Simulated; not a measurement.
# CH6Si (methylsilane) at r2SCAN/STO-3G

Aim: the electronic atomisation energy of CH6Si (methylsilane) at r2SCAN/STO-3G, from 4 runs. 

The calculation is run with an electronic-structure code.

47 further runs of the same task are left out: 1 that didn't finish, 46 set aside as unsound or not needed.

## Step 1: The structure to begin with

CH6Si: 8 atoms, total charge 0, spin state singlet. SMILES: `C[SiH3]`. Geometry: relaxed at PBE0-D4/def2-TZVP.

Bond lengths: C1–Si2 1.871 Å, C1–H3 1.092 Å, C1–H4 1.092 Å, C1–H5 1.092 Å, Si2–H6 1.488 Å, Si2–H7 1.488 Å, Si2–H8 1.488 Å. Some angles: C1–Si2–H6 110.7°, C1–Si2–H7 110.7°, C1–Si2–H8 110.7°, Si2–C1–H3 110.8°, Si2–C1–H4 110.8°, Si2–C1–H5 110.8°, H6–Si2–H7 108.2°, H6–Si2–H8 108.2°, H7–Si2–H8 108.2°, H3–C1–H4 108.1°.

## Step 2: A single-point energy at r2SCAN/STO-3G

Input file job.yaml:

```yaml
basis:
  gaussian:
    orbitals: STO-3G
crystal:
  periodic: [false, false, false]
  atoms:
    - {symbol: C, position_ang: [-0.181500, 0.239740, -0.940300]}
    - {symbol: Si, position_ang: [0.162420, -0.214550, 0.841500]}
    - {symbol: H, position_ang: [-1.240470, 0.112510, -1.175580]}
    - {symbol: H, position_ang: [0.395470, -0.391420, -1.619800]}
    - {symbol: H, position_ang: [0.086600, 1.280720, -1.133860]}
    - {symbol: H, position_ang: [-0.624960, 0.646220, 1.765390]}
    - {symbol: H, position_ang: [1.605560, -0.040010, 1.159870]}
    - {symbol: H, position_ang: [-0.203110, -1.633210, 1.102780]}
hamiltonian:
  xc: r2scan
accuracy: high
```

Command:

```bash
$ dft run job.yaml --threads 1 --pin off --max-ram 3480MiB --events-out events.jsonl --progress --plain --runs-dir runs
```

The log of the run:

```text
Warning: RAYON_NUM_THREADS=1 ignored (pool sized by the plan → 1); use --threads N
Functional definition: r2SCAN
  name "r2SCAN"
  parameter k0 = 0.174
  parameter k1 = 0.065
  parameter a1 = 4.9479
  exchange = r2scan_x(k0 = k0, k1 = k1, a1 = a1)
  correlation = r2scan_c
361 factors; integrals over basis functions are off by at most 5.4e-9 eV
mean field evaluation 1: about -8906.4921 eV, gradient 1.5e1 eV
mean field evaluation 2: about -8906.7378 eV, gradient 1.2e1 eV
mean field evaluation 4: about -8907.2233 eV, gradient 3.0e-1 eV
mean field evaluation 8: about -8907.1398 eV, gradient 1.5e-3 eV
mean field evaluation 16: about -8907.1398 eV, gradient 3.9e-9 eV
mean field -8907.13977300 eV, -327.3313491816 hartree, gradient 3.9e-9 eV, S^2 0.000000; 0 other end points of the search recorded, 0 dependent functions left out
reference -8907.13977346 eV, -327.3313491986 hartree; 13, 13 occupied and 7, 7 virtual orbitals, 361 factors
Total energy: -8907.13977346 eV, -327.3313491986 hartree
```

Run time: 2.7 s. Hardware: 1 thread of Arm Neoverse V2, shared host; peak memory 0.15 GiB.

## Step 3: The C atom, same level

Input file input.yaml:

```yaml
crystal:
  periodic: [false, false, false]
  atoms:
    - {symbol: C, position_ang: [0.000000, 0.000000, 0.000000]}
basis:
  gaussian:
    orbitals: STO-3G
total_charge: 0
magnetization:
  spin_polarized: true
  initial_magnetization: 2
hamiltonian:
  xc: r2scan
accuracy: high
```

Command:

```bash
$ dft run input.yaml --threads 1 --pin off --max-ram 3480MiB --events-out events.jsonl --progress --plain --runs-dir runs
```

The log of the run:

```text
Warning: RAYON_NUM_THREADS=1 ignored (pool sized by the plan → 1); use --threads N
Functional definition: r2SCAN
  name "r2SCAN"
  parameter k0 = 0.174
  parameter k1 = 0.065
  parameter a1 = 4.9479
  exchange = r2scan_x(k0 = k0, k1 = k1, a1 = a1)
  correlation = r2scan_c
15 factors; integrals over basis functions are off by at most 9.8e-10 eV
mean field evaluation 1: about -1015.7958 eV, gradient 3.4e-10 eV
mean field evaluation 2: about -1015.7926 eV, gradient 1.1e-9 eV
mean field evaluation 4: about -1015.7941 eV, gradient 0.0e0 eV
mean field evaluation 8: about -1015.7982 eV, gradient 6.5e-10 eV
mean field -1015.79264455 eV, -37.3296911582 hartree, gradient 0.0e0 eV, S^2 2.000000; 3 other end points of the search recorded, 0 dependent functions left out
reference -1015.79264485 eV, -37.3296911693 hartree; 4, 2 occupied and 1, 3 virtual orbitals, 15 factors
Total energy: -1015.79264485 eV, -37.3296911693 hartree
```

It took 0.76 s on 1 thread of Arm Neoverse V2, shared host.

## Step 4: The H atom at the same level

Input file job.yaml:

```yaml
crystal:
  periodic: [false, false, false]
  atoms:
    - {symbol: H, position_ang: [0.000000, 0.000000, 0.000000]}
basis:
  gaussian:
    orbitals: STO-3G
magnetization:
  spin_polarized: true
  initial_magnetization: 1
hamiltonian:
  xc: {name: r2SCAN}
accuracy: high
```

Run the same way, it converges to -0.46646 Eh (log not shown).

## Step 5: The Si atom

Input file molecule.yaml:

```yaml
crystal:
  periodic: [false, false, false]
  atoms:
    - {symbol: Si, position_ang: [0.000000, 0.000000, 0.000000]}
basis:
  gaussian: {orbitals: STO-3G}
total_charge: 0
magnetization: {spin_polarized: true, initial_magnetization: 2}
hamiltonian: {xc: r2scan}
accuracy: high
```

Run the same way, it converges to -285.91246 Eh (log not shown).

## Step 6: Results

At r2SCAN/STO-3G:

```
                     quantity          value
       molecule: total energy  -327.33135 Eh
         C atom: total energy   -37.32969 Eh
                 C atom: ⟨S²⟩          2.000
         H atom: total energy    -0.46646 Eh
                 H atom: ⟨S²⟩          0.750
        Si atom: total energy  -285.91246 Eh
                Si atom: ⟨S²⟩          2.000
electronic atomisation energy      35.115 eV
```

What this shows: Taking the molecule apart into free atoms costs 35.11 eV (810 kcal/mol), before zero-point energy and without spin-orbit coupling. In a minimal basis such a difference can be off by several eV, whatever the method.
